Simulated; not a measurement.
# Li2CdPb: one candidate structure, part 3 of 3

Aim: relax Li2CdPb from this start, KNbS2 type (P6_3/mmc, No. 194), and see where it ends.

DFT PBE, scalar-relativistic, plane waves, PAW.

### 4 The relaxation

Input file input.yaml:

```yaml
crystal:
  lattice:
    - [3.2896048261, 0.0, 0.0]
    - [-1.644802413, 2.8488813478, 0.0]
    - [0.0, 0.0, 19.0696691702]
  atoms:
    - { symbol: Li, position: [0.3333333333, 0.6666666667, 0.1242704137] }
    - { symbol: Li, position: [0.6666666667, 0.3333333333, 0.6242704137] }
    - { symbol: Li, position: [0.3333333333, 0.6666666667, 0.3757295863] }
    - { symbol: Li, position: [0.6666666667, 0.3333333333, 0.8757295863] }
    - { symbol: Cd, position: [0.0, 0.0, 0.0] }
    - { symbol: Cd, position: [0.0, 0.0, 0.5] }
    - { symbol: Pb, position: [0.0, 0.0, 0.25] }
    - { symbol: Pb, position: [0.0, 0.0, 0.75] }
basis:
  ecutwfc: 420
kpoints:
  mp_grid: { grid: [12, 12, 2] }
hamiltonian:
  xc: pbe
scf:
  occupations: { method: gaussian, width: 0.1 }
output:
  forces: true
  stress: true
  eigenvalues: true
relax:
  adjacent_minimum: "off"
  f_tol: 0.01
  max_steps: 80
  cell: { stress_tol: 0.05 }
```

The run is started by

```console
$ dft run input.yaml --threads 1 --pin off --max-ram 2560MiB --backend cpu --events-out ev --progress --plain --runs-dir out
```

Log:

```text
Warning: RAYON_NUM_THREADS=1 ignored (pool sized by the plan → 1); use --threads N
Engine: dft, aarch64-unknown-linux-gnu
Pseudopotentials: kind: paw
Pseudopotential: Li, paw, valence charge 3, recommended cutoff 420 eV (normal), Li.paw
Pseudopotential: Cd, paw, valence charge 20, recommended cutoff 420 eV (normal), Cd.paw
Pseudopotential: Pb, paw, valence charge 14, recommended cutoff 420 eV (normal), Pb.paw
Functional definition: PBE
  parameter kappa = 0.804
  parameter beta = 0.06672455060314922
  exchange = pbe_x(kappa = kappa, mu = beta*pi^2/3)
  correlation = pbe_c(beta = beta)
Crystal: 8 atoms, lattice volume = 178.715 Å³
Basis set: ecut = 420 eV, 3531 PW (Γ), exchange–correlation on 48×48×256 points (8 copies of the dense FFT grid, shifted against one another)
Bands: 48, of which v1, the nominal top of the filled ones, is band 40 counted from 1 (39 counted from 0)
Symmetry: 24 space group operations
Space group: P63/mmc (ITA 194), of the structure as read, at distance tolerance 5.6e-5 Å
k-points: 38 of 288
Non-local potential: Li, projectors of the file, l = 0: 3, l = 1: 2, l = 2: 1
Non-local potential: Cd, projectors of the file, l = 0: 3, l = 1: 2, l = 2: 2, l = 3: 1
Non-local potential: Pb, projectors of the file, l = 0: 2, l = 1: 2, l = 2: 2, l = 3: 2
PAW form: soft (Blöchl's): semilocal exchange-correlation on the pseudo side does not see the compensation charge
PAW one-centre angular grid: Li, 110 points (default); XC on 64 Gauss nodes
PAW one-centre angular grid: Cd, 590 points (default); XC on 64 Gauss nodes
PAW one-centre angular grid: Pb, 590 points (default); XC on 64 Gauss nodes
Initial density: superposition of atomic densities (neutral atoms: chi_scale 0, normalization atom), corrected by the library's trained network
Initial wavefunctions: pseudopotential atomic-orbital guess
Functional: x = pbe(κ = 0.804, μ = 0.2195149727645171), c = pbe(β = 0.06672455060314922)
SCF iter   1: F=—  HF=-41141.877560 eV  |F-HF|=—  |Δ(HF+E_count)|=         —  Δρ=1.74e-3  dr2=6.76e-2  ethr=1.77e-3  ⟨swp⟩=10.1  Hψ=7860  notcnv=0  defer=5
preconditioner: auto → Kerker (q_TF=auto, 2.386 Å⁻¹)  [metal: Δε(μ)=0.053 eV  Ē_g=13.016 eV  σ=0.100 eV  W_gap=0.29  n_scr=44 (ndim 8)  ℏωp=20.8 eV  f_vac=0.000  D(μ)=3.11/eV (n_scr^D=10)]
SCF iter   2: F=—  HF=-41141.875503 eV  |F-HF|=—  |Δ(HF+E_count)|=   2.06e-3  Δρ=1.28e-3  dr2=4.14e-2  ethr=8.46e-5  ⟨swp⟩=1.0  Hψ=2128  notcnv=0  defer=5
SCF iter   3: F=—  HF=-41141.869633 eV  |F-HF|=—  |Δ(HF+E_count)|=   5.87e-3  Δρ=4.71e-4  dr2=5.81e-3  ethr=5.17e-5  ⟨swp⟩=1.8  Hψ=1790  notcnv=0  defer=5
SCF iter   4: F=—  HF=-41141.868674 eV  |F-HF|=—  |Δ(HF+E_count)|=   9.60e-4  Δρ=1.52e-4  dr2=7.50e-5  ethr=7.27e-6  ⟨swp⟩=1.9  Hψ=1907  notcnv=0  defer=5
SCF iter   5: F=—  HF=-41141.868686 eV  |F-HF|=—  |Δ(HF+E_count)|=   1.23e-5  Δρ=5.46e-5  dr2=9.66e-6  ethr=9.38e-8  ⟨swp⟩=2.1  Hψ=2272  notcnv=0  defer=5
SCF iter   6: F=—  HF=-41141.868687 eV  |F-HF|=—  |Δ(HF+E_count)|=   7.27e-7  Δρ=1.59e-5  dr2=8.53e-7  ethr=1.21e-8  ⟨swp⟩=2.4  Hψ=2781  notcnv=0  defer=5
SCF iter   7: F=—  HF=-41141.868687 eV  |F-HF|=—  |Δ(HF+E_count)|=   1.79e-8  Δρ=8.59e-6  dr2=1.35e-7  ethr=1.25e-10  ⟨swp⟩=11.1  Hψ=8106  notcnv=0
SCF iter   8: F=-41141.868687 eV  HF=-41141.868687 eV  |F-HF|=1.63e-8  |Δ(HF+E_count)|=   3.31e-8  Δρ=2.90e-6  dr2=2.58e-8  ethr=1.25e-10  ⟨swp⟩=3.9  Hψ=5413  notcnv=0
SCF 1 converged in 8 iterations: F = -41141.868687 eV  dr2 = 2.58e-8
relax step   1: F+E_penalty+E_count = -41141.86868661 eV  Δ(F+E_penalty+E_count) = +0.000e0 eV  max|allowed force component| = 6.108e-3 eV/Å  Δτ_max = 0.0000 Å  P = +0.149 GPa  Ω = 178.715 Å³  (8 SCF iters, dr2 threshold 1.00e-7 eV, accepted)
Crystal: 8 atoms, lattice volume = 179.361 Å³
Basis set: ecut = 420 eV, 3567 PW (Γ), exchange–correlation on 48×48×256 points (8 copies of the dense FFT grid, shifted against one another)
Initial density: handed on by an earlier stage of this run
Initial wavefunctions: those handed on with the density
iter 1 solved again at ethr=4.10e-6 eV; its pass at ethr=3.10e-3 eV (dr2=3.28e-3 eV) is discarded
SCF iter   1: F=—  HF=-41141.885911 eV  |F-HF|=—  |Δ(HF+E_count)|=         —  Δρ=6.70e-4  dr2=3.27e-3  ethr=4.10e-6  ⟨swp⟩=2.2  Hψ=9416  notcnv=0
preconditioner: auto → Kerker (q_TF=auto, 2.385 Å⁻¹)  [metal: Δε(μ)=0.081 eV  Ē_g=13.004 eV  σ=0.100 eV  W_gap=0.38  n_scr=44 (ndim 8)  ℏωp=20.7 eV  f_vac=0.000  D(μ)=3.31/eV (n_scr^D=10)]
SCF iter   2: F=—  HF=-41141.885835 eV  |F-HF|=—  |Δ(HF+E_count)|=   7.62e-5  Δρ=4.40e-4  dr2=1.80e-3  ethr=4.08e-6  ⟨swp⟩=1.0  Hψ=1832  notcnv=0
SCF iter   3: F=—  HF=-41141.885684 eV  |F-HF|=—  |Δ(HF+E_count)|=   1.51e-4  Δρ=1.33e-4  dr2=1.49e-4  ethr=2.25e-6  ⟨swp⟩=1.5  Hψ=1856  notcnv=0
SCF iter   4: F=—  HF=-41141.885635 eV  |F-HF|=—  |Δ(HF+E_count)|=   4.88e-5  Δρ=7.12e-5  dr2=1.01e-5  ethr=1.87e-7  ⟨swp⟩=1.7  Hψ=2028  notcnv=0
SCF iter   5: F=—  HF=-41141.885635 eV  |F-HF|=—  |Δ(HF+E_count)|=   2.54e-7  Δρ=1.91e-5  dr2=8.71e-7  ethr=1.27e-8  ⟨swp⟩=2.1  Hψ=3129  notcnv=0
SCF iter   6: F=-41141.885635 eV  HF=-41141.885635 eV  |F-HF|=1.40e-8  |Δ(HF+E_count)|=   7.73e-8  Δρ=5.12e-6  dr2=6.64e-8  ethr=1.00e-9  ⟨swp⟩=6.4  Hψ=6784  notcnv=0
the search or the solves at the SCF's close seem to have found levels that the self-consistency loop had missed (the run counts 1). By its estimate they hold under 1e-12 electrons; where the run keeps them, the occupations were computed again with them
SCF 2 converged in 6 iterations: F = -41141.885635 eV  dr2 = 6.64e-8
relax step   2: F+E_penalty+E_count = -41141.88563492 eV  Δ(F+E_penalty+E_count) = -1.695e-2 eV  max|allowed force component| = 1.002e-2 eV/Å  Δτ_max = 0.0047 Å  P = -0.073 GPa  Ω = 179.361 Å³  energy of the carried Pulay correction = -7.288e-5 eV  (6 SCF iters, dr2 threshold 8.00e-7 eV, accepted)
Crystal: 8 atoms, lattice volume = 178.359 Å³
Basis set: ecut = 420 eV, 3543 PW (Γ), exchange–correlation on 48×48×256 points (8 copies of the dense FFT grid, shifted against one another)
iter 1 solved again at ethr=1.47e-5 eV; its pass at ethr=3.10e-3 eV (dr2=1.18e-2 eV) is discarded
SCF iter   1: F=—  HF=-41141.887852 eV  |F-HF|=—  |Δ(HF+E_count)|=         —  Δρ=7.74e-4  dr2=1.18e-2  ethr=1.47e-5  ⟨swp⟩=1.4  Hψ=8326  notcnv=0
preconditioner: auto → Kerker (q_TF=auto, 2.387 Å⁻¹)  [metal: Δε(μ)=0.086 eV  Ē_g=13.013 eV  σ=0.100 eV  W_gap=0.45  n_scr=44 (ndim 8)  ℏωp=20.8 eV  f_vac=0.000  D(μ)=2.95/eV (n_scr^D=10)]
SCF iter   2: F=—  HF=-41141.887078 eV  |F-HF|=—  |Δ(HF+E_count)|=   7.74e-4  Δρ=5.27e-4  dr2=6.66e-3  ethr=1.47e-5  ⟨swp⟩=1.0  Hψ=1824  notcnv=0
SCF iter   3: F=—  HF=-41141.886119 eV  |F-HF|=—  |Δ(HF+E_count)|=   9.59e-4  Δρ=1.40e-4  dr2=1.59e-4  ethr=8.32e-6  ⟨swp⟩=1.7  Hψ=1880  notcnv=0
SCF iter   4: F=—  HF=-41141.886101 eV  |F-HF|=—  |Δ(HF+E_count)|=   1.81e-5  Δρ=7.22e-5  dr2=1.44e-5  ethr=1.98e-7  ⟨swp⟩=2.7  Hψ=3034  notcnv=0
SCF iter   5: F=—  HF=-41141.886082 eV  |F-HF|=—  |Δ(HF+E_count)|=   1.91e-5  Δρ=1.91e-5  dr2=1.52e-6  ethr=1.80e-8  ⟨swp⟩=2.1  Hψ=2574  notcnv=0
SCF iter   6: F=-41141.886082 eV  HF=-41141.886082 eV  |F-HF|=2.92e-8  |Δ(HF+E_count)|=   4.80e-8  Δρ=5.78e-6  dr2=9.41e-8  ethr=1.57e-10  ⟨swp⟩=5.2  Hψ=8630  notcnv=0
the search or the solves at the SCF's close seem to have found levels that the self-consistency loop had missed (the run counts 1). By its estimate they hold under 1e-12 electrons; where the run keeps them, the occupations were computed again with them
SCF 3 converged in 6 iterations: F = -41141.886082 eV  dr2 = 9.41e-8
relax step   3: F+E_penalty+E_count = -41141.88608195 eV  Δ(F+E_penalty+E_count) = -4.470e-4 eV  max|allowed force component| = 1.758e-2 eV/Å  Δτ_max = 0.0146 Å  P = +0.045 GPa  Ω = 178.359 Å³  energy of the carried Pulay correction = +7.846e-5 eV  (6 SCF iters, dr2 threshold 1.26e-7 eV, accepted)
Crystal: 8 atoms, lattice volume = 178.659 Å³
iter 1 solved again at ethr=6.95e-6 eV; its pass at ethr=3.10e-3 eV (dr2=5.56e-3 eV) is discarded
SCF iter   1: F=—  HF=-41141.887192 eV  |F-HF|=—  |Δ(HF+E_count)|=         —  Δρ=5.12e-4  dr2=5.61e-3  ethr=6.95e-6  ⟨swp⟩=2.4  Hψ=7638  notcnv=0
preconditioner: auto → Kerker (q_TF=auto, 2.386 Å⁻¹)  [metal: Δε(μ)=0.025 eV  Ē_g=13.017 eV  σ=0.100 eV  W_gap=0.14  n_scr=44 (ndim 8)  ℏωp=20.8 eV  f_vac=0.000  D(μ)=3.29/eV (n_scr^D=10)]
SCF iter   2: F=—  HF=-41141.886869 eV  |F-HF|=—  |Δ(HF+E_count)|=   3.23e-4  Δρ=3.38e-4  dr2=2.87e-3  ethr=6.95e-6  ⟨swp⟩=1.0  Hψ=1824  notcnv=0
SCF iter   3: F=—  HF=-41141.886493 eV  |F-HF|=—  |Δ(HF+E_count)|=   3.76e-4  Δρ=8.23e-5  dr2=3.81e-5  ethr=3.59e-6  ⟨swp⟩=1.7  Hψ=1872  notcnv=0
SCF iter   4: F=—  HF=-41141.886436 eV  |F-HF|=—  |Δ(HF+E_count)|=   5.63e-5  Δρ=4.21e-5  dr2=4.38e-6  ethr=4.77e-8  ⟨swp⟩=2.6  Hψ=2943  notcnv=0
SCF iter   5: F=—  HF=-41141.886448 eV  |F-HF|=—  |Δ(HF+E_count)|=   1.13e-5  Δρ=1.18e-5  dr2=4.99e-7  ethr=5.48e-9  ⟨swp⟩=2.1  Hψ=2871  notcnv=0
SCF iter   6: F=—  HF=-41141.886448 eV  |F-HF|=—  |Δ(HF+E_count)|=   1.66e-8  Δρ=4.62e-6  dr2=4.97e-8  ethr=6.24e-10  ⟨swp⟩=2.4  Hψ=3040  notcnv=0
SCF iter   7: F=-41141.886448 eV  HF=-41141.886448 eV  |F-HF|=3.14e-9  |Δ(HF+E_count)|=   2.24e-9  Δρ=1.08e-6  dr2=5.97e-9  ethr=3.49e-11  ⟨swp⟩=5.6  Hψ=6071  notcnv=0
SCF 4 converged in 7 iterations: F = -41141.886448 eV  dr2 = 5.97e-9
relax step   4: F+E_penalty+E_count = -41141.88644755 eV  Δ(F+E_penalty+E_count) = -3.656e-4 eV  max|allowed force component| = 3.450e-3 eV/Å  Δτ_max = 0.0102 Å  P = +0.012 GPa  Ω = 178.659 Å³  energy of the carried Pulay correction = +3.325e-5 eV  (7 SCF iters, dr2 threshold 2.79e-8 eV, accepted)
Basis set: ecut = 420 eV, 3567 PW (Γ), exchange–correlation on 48×48×250 points (8 copies of the dense FFT grid, shifted against one another)
Initial wavefunctions: pseudopotential atomic-orbital guess (no wavefunctions were taken with the density)
iter 1 solved again at ethr=4.96e-8 eV; its pass at ethr=3.10e-3 eV (dr2=3.97e-5 eV) is discarded
SCF iter   1: F=—  HF=-41141.886492 eV  |F-HF|=—  |Δ(HF+E_count)|=         —  Δρ=5.45e-5  dr2=3.48e-7  ethr=4.96e-8  ⟨swp⟩=3.5  Hψ=12581  notcnv=0
preconditioner: auto → Kerker (q_TF=auto, 2.386 Å⁻¹)  [metal: Δε(μ)=0.049 eV  Ē_g=13.015 eV  σ=0.100 eV  W_gap=0.27  n_scr=44 (ndim 8)  ℏωp=20.8 eV  f_vac=0.000  D(μ)=3.19/eV (n_scr^D=10)]
SCF iter   2: F=—  HF=-41141.886402 eV  |F-HF|=—  |Δ(HF+E_count)|=   8.91e-5  Δρ=2.80e-5  dr2=9.53e-8  ethr=4.36e-10  ⟨swp⟩=2.0  Hψ=3049  notcnv=0
SCF iter   3: F=—  HF=-41141.886412 eV  |F-HF|=—  |Δ(HF+E_count)|=   9.33e-6  Δρ=7.29e-7  dr2=1.65e-9  ethr=1.19e-10  ⟨swp⟩=2.0  Hψ=3279  notcnv=0
SCF iter   4: F=—  HF=-41141.886412 eV  |F-HF|=—  |Δ(HF+E_count)|=  6.69e-10  Δρ=2.95e-7  dr2=5.17e-10  ethr=2.07e-12  ⟨swp⟩=2.1  Hψ=2137  notcnv=0
SCF iter   5: F=-41141.886412 eV  HF=-41141.886412 eV  |F-HF|=1.46e-11  |Δ(HF+E_count)|=  1.24e-10  Δρ=1.31e-7  dr2=3.35e-11  ethr=1.00e-12  ⟨swp⟩=4.5  Hψ=7099  notcnv=0
SCF 5 converged in 5 iterations: F = -41141.886412 eV  dr2 = 3.35e-11
relax step   5: F+E_penalty+E_count = -41141.88641179 eV  Δ(F+E_penalty+E_count) = +3.577e-5 eV  max|allowed force component| = 3.459e-3 eV/Å  Δτ_max = 0.0000 Å  P = +0.012 GPa  Ω = 178.659 Å³  stress off target by 2.08e-2 GPa  SCF on the basis re-selected at this cell (its energy is not comparable with the rows above)  (5 SCF iters)
basis re-selected at this cell: Δ(F+E_penalty+E_count) = +3.577e-5 eV, ΔP = -0.000 GPa vs the last step (what re-selecting the basis moved, of the pressure what is left beyond the Pulay correction that the steps carried, after the strain that the cell walked since its last selection, with what the two solves' SCF thresholds leave and, on support functions, any second-order correction that the steps lacked; it is no measure of the basis error at this ecutwfc). The dense FFT grid was sized anew with the basis: this SCF ran on 24×24×125 points, the steps before it on 24×24×128, so part of this shift can come from that change (see relax.cell in the input reference). This SCF's stress stands 2.08e-2 GPa from its target on what of the cell is left free (relax.cell.stress_tol is 5.00e-2 GPa) and its largest allowed force component is 3.46e-3 eV/Å (relax.f_tol is 1.00e-2 eV/Å): within both
SCF converged after 5 iterations
Free energy (F): -41141.886412 eV
Harris-Foulkes:  -41141.886412 eV  (|F-HF|=1.46e-11)
Internal energy: -41141.870458 eV  (E = F + TS)
E sigma→0 (E₀):  -41141.878435 eV
Entropy (-TS):   -0.015954 eV (-1.994 meV/atom)
Fermi energy:    7.699381 eV
--- Per-component energies (eV) ---
  E_band       = -1503.819953
  E_kinetic    = 1676.185017
  E_local      = -11445.168332  (includes V_loc(G=0)·N_el)
  E_nonlocal   = 629.427575
  E_hartree    = 5100.495519
  E_xc         = -836.705964
  E_vxc        = -762.259115  (∫ρ·V_xc dr)
  E_paw        = -29062.634431  (= ΣΔE_a)
  E_vpaw       = -1802.996220  (= ΣTr[D̂ρ^β])
  E_aug_tail   = 0.000154  (compensation charges beyond the density's cutoff)
  E_ewald      = -7203.469995
  E_smearing   = -0.015954  (= −TS)
  E_closure    = -0.000000  (closes the sum)
  Σ components = -41141.886412   (vs F -41141.886412, Δ=0.00e0)
--- Forces (eV/Å), atoms counted from 1 ---
  atom   1  Li     0.00000000    -0.00000000    -0.00345937
  atom   2  Li     0.00000000     0.00000000    -0.00345937
  atom   3  Li    -0.00000000    -0.00000000     0.00345937
  atom   4  Li    -0.00000000     0.00000000     0.00345937
  atom   5  Cd     0.00000000     0.00000000    -0.00000000
  atom   6  Cd     0.00000000     0.00000000     0.00000000
  atom   7  Pb     0.00000000     0.00000000     0.00000000
  atom   8  Pb    -0.00000000    -0.00000000    -0.00000000
  max |Σ_I F_I| component: 2.08e-17 eV/Å
--- Stress (GPa, compression-positive) ---
        0.007342      -0.000000      -0.000000
       -0.000000       0.007342      -0.000000
       -0.000000      -0.000000       0.020761
  P = ⅓ Tr σ = 0.0118 GPa (0.118 kbar)
--- Band table (eV; the first three rows and the last of 38) ---
  k-point 0: bands = ["-95.0510", "-95.0510", "-56.1097", "-56.1097", "-56.0847", "-56.0847", "-56.0847", "-56.0847", "-38.9248", "-38.9248", "-38.9248", "-38.9248", "-9.2978", "-9.2978", "-9.2977", "-9.2977", "-9.2810", "-9.2810", "-9.0052", "-9.0052", "-9.0052", "-9.0052", "-3.1751", "-3.1734", "-1.2156", "-1.2138", "-1.0029", "-1.0029", "-1.0029", "-1.0029", "-0.7363", "-0.7363", "-0.7363", "-0.7363", "1.4937", "1.5679", "3.9514", "4.5111", "5.7635", "6.8164", "9.7030", "11.8164", "12.5466", "15.4598", "15.4598", "15.4857", "15.4857", "16.1968"]
  k-point 1: bands = ["-95.0510", "-95.0510", "-56.1097", "-56.1097", "-56.0847", "-56.0847", "-56.0847", "-56.0847", "-38.9248", "-38.9248", "-38.9248", "-38.9248", "-9.2978", "-9.2978", "-9.2978", "-9.2978", "-9.2810", "-9.2810", "-9.0052", "-9.0052", "-9.0052", "-9.0052", "-3.1742", "-3.1742", "-1.2147", "-1.2147", "-1.0029", "-1.0029", "-1.0029", "-1.0029", "-0.7363", "-0.7363", "-0.7363", "-0.7363", "1.5295", "1.5295", "4.1828", "4.1828", "6.2975", "6.2975", "10.4947", "10.4947", "14.1829", "14.1829", "15.4726", "15.4726", "15.4726", "15.4726"]
  k-point 2: bands = ["-95.0509", "-95.0509", "-56.1097", "-56.1096", "-56.0854", "-56.0854", "-56.0849", "-56.0849", "-38.9245", "-38.9245", "-38.9245", "-38.9245", "-9.3067", "-9.3067", "-9.2732", "-9.2732", "-9.2594", "-9.2593", "-9.0205", "-9.0205", "-9.0085", "-9.0085", "-3.0490", "-3.0472", "-1.1877", "-1.1858", "-1.0140", "-1.0140", "-0.9707", "-0.9707", "-0.7663", "-0.7662", "-0.7416", "-0.7416", "1.6132", "1.6879", "4.0747", "4.6420", "5.8895", "6.9689", "9.7667", "11.8955", "12.6123", "13.9785", "14.0513", "14.9454", "14.9771", "16.1865"]
  k-point 37: bands = ["-95.0503", "-95.0503", "-56.1085", "-56.1085", "-56.0928", "-56.0928", "-56.0928", "-56.0928", "-38.9198", "-38.9198", "-38.9198", "-38.9198", "-9.1586", "-9.1586", "-9.1551", "-9.1551", "-9.1476", "-9.1476", "-9.1392", "-9.1392", "-8.9978", "-8.9978", "-1.0082", "-1.0082", "-1.0082", "-1.0082", "-0.8653", "-0.8653", "-0.8653", "-0.8653", "-0.8092", "-0.8092", "1.0509", "1.0509", "5.8357", "5.8357", "5.9183", "5.9183", "6.9803", "6.9803", "8.3484", "8.3484", "8.3485", "8.3485", "8.5503", "8.5503", "10.6769", "10.6769"]
--- Relaxed structure (4 steps of the walk, 4 accepted, 1 SCFs on fresh bases) ---
  F+E_penalty+E_count = -41141.88641179 eV   max|allowed force component| = 3.459e-3 eV/Å   (the final SCF, on the basis selected at the relaxed cell)
  cell:  # Å, volume = 178.6590 Å³
    - [3.326734213768554, -2.919329088395197e-11, -3.561772278357478e-33]
    - [-1.663367106858995, 2.881036340777016, 5.969428250115503e-33]
    - [-2.0647409825135412e-32, 2.8037009130973354e-32, 18.64052590626033]
  atoms:
    - { symbol: Li, position: [0.3333333333333333, 0.6666666666666667, 0.12379546879816855] }
    - { symbol: Li, position: [0.6666666666666669, 0.3333333333333333, 0.6237954687981687] }
    - { symbol: Li, position: [0.3333333333333333, 0.6666666666666667, 0.37620453120183156] }
    - { symbol: Li, position: [0.6666666666666669, 0.3333333333333333, 0.8762045312018315] }
    - { symbol: Cd, position: [2.9211934142988013e-34, -2.549197367390834e-34, -5.685479715504339e-21] }
    - { symbol: Cd, position: [1.494740982728976e-34, -3.4505710221837788e-34, 0.5000000000000001] }
    - { symbol: Pb, position: [-1.567763962856558e-34, -1.8942930713720213e-33, 0.25000000000000006] }
    - { symbol: Pb, position: [-7.749534881280881e-34, 9.675682825434391e-34, 0.7500000000000002] }
```

Wall time 95 s (1 thread of Arm Neoverse V1, shared host); peak memory 0.57 GiB.

Relaxation path:

| step | E - E(step 1) (eV/cell) | largest force component (eV/Å) | pressure (GPa) | volume (Å³) |
| --- | --- | --- | --- | --- |
| 1 | 0.0000 | 0.0061 | 0.15 | 178.72 |
| 2 | -0.0169 | 0.0100 | -0.07 | 179.36 |
| 3 | -0.0174 | 0.0176 | 0.05 | 178.36 |
| 4 | -0.0178 | 0.0034 | 0.01 | 178.66 |
| 5 | -0.0177 | 0.0035 | 0.01 | 178.66 |

Step 1 is the start. Step 5 repeats the geometry before it on a plane-wave basis chosen anew for that cell, so its energy need not be comparable with the rows above.

|  | before | after | change |
| --- | --- | --- | --- |
| a (Å) | 3.290 | 3.327 | +1.1 % |
| b (Å) | 3.290 | 3.327 | +1.1 % |
| c (Å) | 19.070 | 18.641 | -2.3 % |
| volume (Å³/atom) | 22.34 | 22.33 | 0.0 % |
| shortest distance (Å) | 3.037 | 3.002 | -1.1 % |
| space group (0.01 Å) | P6_3/mmc | P6_3/mmc | same |

Forces and stress were held to the start's 24 operations: a distortion of lower symmetry was not tested.

### 5 Results

The summary covers parts 1 to 3. Changes of volume or cell count from the first structure of part 1.

Formation energies count from the elements, computed with the same settings in runs not shown here.

```
                          quantity                                                                        value
                              cell  a = 3.327 Å, b = 3.327 Å, c = 18.641 Å, α = 90.00°, β = 90.00°, γ = 120.00°
                       space group                                                           P6_3/mmc (No. 194)
                            volume                                                                22.33 Å³/atom
                   gap on the mesh                                                                 none (metal)
formation energy from the elements                                                               -0.175 eV/atom
```

**Reading.** The space group stayed P6_3/mmc, and from the first guess the volume went from 17.77 to 22.33 Å³/atom. With -0.18 eV/atom it lies under the elements, which doesn't yet make it stable against other compounds of them. The runs treat Pb without spin-orbit coupling.
